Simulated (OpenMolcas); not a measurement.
**C2H2F3I (1,1,1-trifluoro-2-iodoethane) at S12h/def2-TZVP (Cholesky decomposition, core potential)**

What is the vertical singlet–triplet gap of C2H2F3I (1,1,1-trifluoro-2-iodoethane) at S12h/def2-TZVP (Cholesky decomposition, core potential)? 

Program for the calculation: OpenMolcas 26.06.

### Step 1. Starting point

The species is C2H2F3I (8 atoms), meant as a singlet with charge 0. SMILES: `FC(F)(F)CI`. The shape is that of a GFN2-xTB optimisation.

Bond lengths: F1–C2 1.335 Å, C2–F3 1.336 Å, C2–F4 1.344 Å, C2–C5 1.510 Å, C5–I6 2.134 Å, C5–H7 1.088 Å, C5–H8 1.088 Å. Some angles: F1–C2–F3 107.2°, F1–C2–F4 106.6°, F1–C2–C5 112.9°, F3–C2–F4 106.6°, F3–C2–C5 112.9°, F4–C2–C5 110.2°, C2–C5–I6 110.5°, C2–C5–H7 109.1°, C2–C5–H8 109.1°, I6–C5–H7 108.6°.

### Step 2. The energy at S12h/def2-TZVP (Cholesky decomposition, core potential)

File job.inp:

```
&GATEWAY
  BasLib
  $CurrDir
  Coord
  8
  bohr
  F     -1.18905347    -1.94044637     2.35159409
  C      0.45292956    -1.23533286     0.56996030
  F      2.66545870    -0.82397728     1.71220525
  F      0.78223323    -3.24369600    -0.95083460
  C     -0.44911231     1.00990744    -0.94429614
  I     -0.97912380     4.20972399     1.45357734
  H     -2.24684657     0.54713240    -1.82934937
  H      0.96355245     1.47668869    -2.36287575
  Basis
  def2-TZVP
  Group
  NoSym

&SEWARD
  Medium

&SCF
  KSDFT
  S12H
  PrOrbitals
  1 1
```

The basis set def2-TZVP is read from a file made from the Basis Set Exchange's data (not shown).

Launch:

```bash
$ export MOLCAS_MEM=1860
$ pymolcas job.inp > job.log
```

The log of the run:

```text
--- Start Module: gateway ---
[...]
--- Stop Module: gateway /rc=_RC_ALL_IS_WELL_ ---
--- Start Module: seward ---
[...]
      Basis functions          217
--- Stop Module: seward /rc=_RC_ALL_IS_WELL_ ---
[...]
--- Start Module: scf ---
[...]
       Convergence after  13 Iterations
[...]
::    Total KS-DFT energy                            -674.9058515578
[...]
      Total spin, S                                     0.0000000000
[...]
      Total electronic charge=   66.000000
      Total            charge=   -0.000000
[...]
      Dipole Moment (debye):
      Origin of the operator (angstrom)=   -0.2082    1.0573    0.5921
                   X= -5.0146E-01               Y=  8.3463E-01               Z= -1.5596E+00           Total=  1.8386E+00
      Quadrupole Moment (debye*angstrom):
[...]
--- Stop Module: scf /rc=_RC_ALL_IS_WELL_ ---
[...]
```

Run time: 89 s. Hardware: 1 thread of Arm Neoverse V2, shared host; peak memory 0.31 GiB.

### Step 3. The triplet

File job.input:

```
>>> EXPORT MOLCAS_PRINT=2

&gateway
 baslib
 $CurrDir
 coord
 8
 bohr
 F     -1.18905347    -1.94044637     2.35159409
 C      0.45292956    -1.23533286     0.56996030
 F      2.66545870    -0.82397728     1.71220525
 F      0.78223323    -3.24369600    -0.95083460
 C     -0.44911231     1.00990744    -0.94429614
 I     -0.97912380     4.20972399     1.45357734
 H     -2.24684657     0.54713240    -1.82934937
 H      0.96355245     1.47668869    -2.36287575
 basis
 def2-TZVP
 group
 NoSym

&seward
 medium

&scf
 uhf
 spin
 3
 ksdft
 S12H
 prorbitals
 1 1
```

The basis set def2-TZVP is read from a file made from the Basis Set Exchange's data (not shown).

Launch:

```bash
$ export MOLCAS_MEM=1860
$ pymolcas job.input > job.log
```

The log of the run:

```text
--- Start Module: gateway ---
[...]
--- Stop Module: gateway /rc=_RC_ALL_IS_WELL_ ---
--- Start Module: seward ---
[...]
      Basis functions          217
--- Stop Module: seward /rc=_RC_ALL_IS_WELL_ ---
[...]
--- Start Module: scf ---
[...]
       Convergence after  19 Iterations
[...]
::    Total KS-DFT energy                            -674.7510974126
[...]
      Total spin, S                                     1.0019639913
[...]
      Total electronic charge=   66.000000
      Total            charge=   -0.000000
[...]
      Dipole Moment (debye):
      Origin of the operator (angstrom)=   -0.2082    1.0573    0.5921
                   X= -6.9852E-01               Y=  1.7568E+00               Z= -1.1378E+00           Total=  2.2066E+00
      Quadrupole Moment (debye*angstrom):
[...]
--- Stop Module: scf /rc=_RC_ALL_IS_WELL_ ---
[...]
```

Run time: 3 min. Hardware: 1 thread of Arm Neoverse V2, shared host; peak memory 0.31 GiB.

### Step 4. Summary of results

At S12h/def2-TZVP (Cholesky decomposition, core potential):

| quantity | value |
| --- | --- |
| singlet: total energy | -674.90585 Eh |
| singlet: dipole moment | 1.84 D |
| singlet: HOMO energy | -7.77 eV |
| singlet: LUMO energy | -1.40 eV |
| singlet: HOMO–LUMO gap | 6.37 eV |
| triplet: total energy | -674.75110 Eh |
| triplet: dipole moment | 2.21 D |
| triplet: HOMO energy (highest over α and β) | -3.79 eV |
| triplet: ⟨S²⟩ | 2.006 |
| vertical energy of the triplet above the singlet | 4.211 eV |

In words: At this shape the triplet lies 4.21 eV (97 kcal/mol) above the singlet. Mulliken charges (triplet) run from -0.35 on C5 to +0.48 on C2.
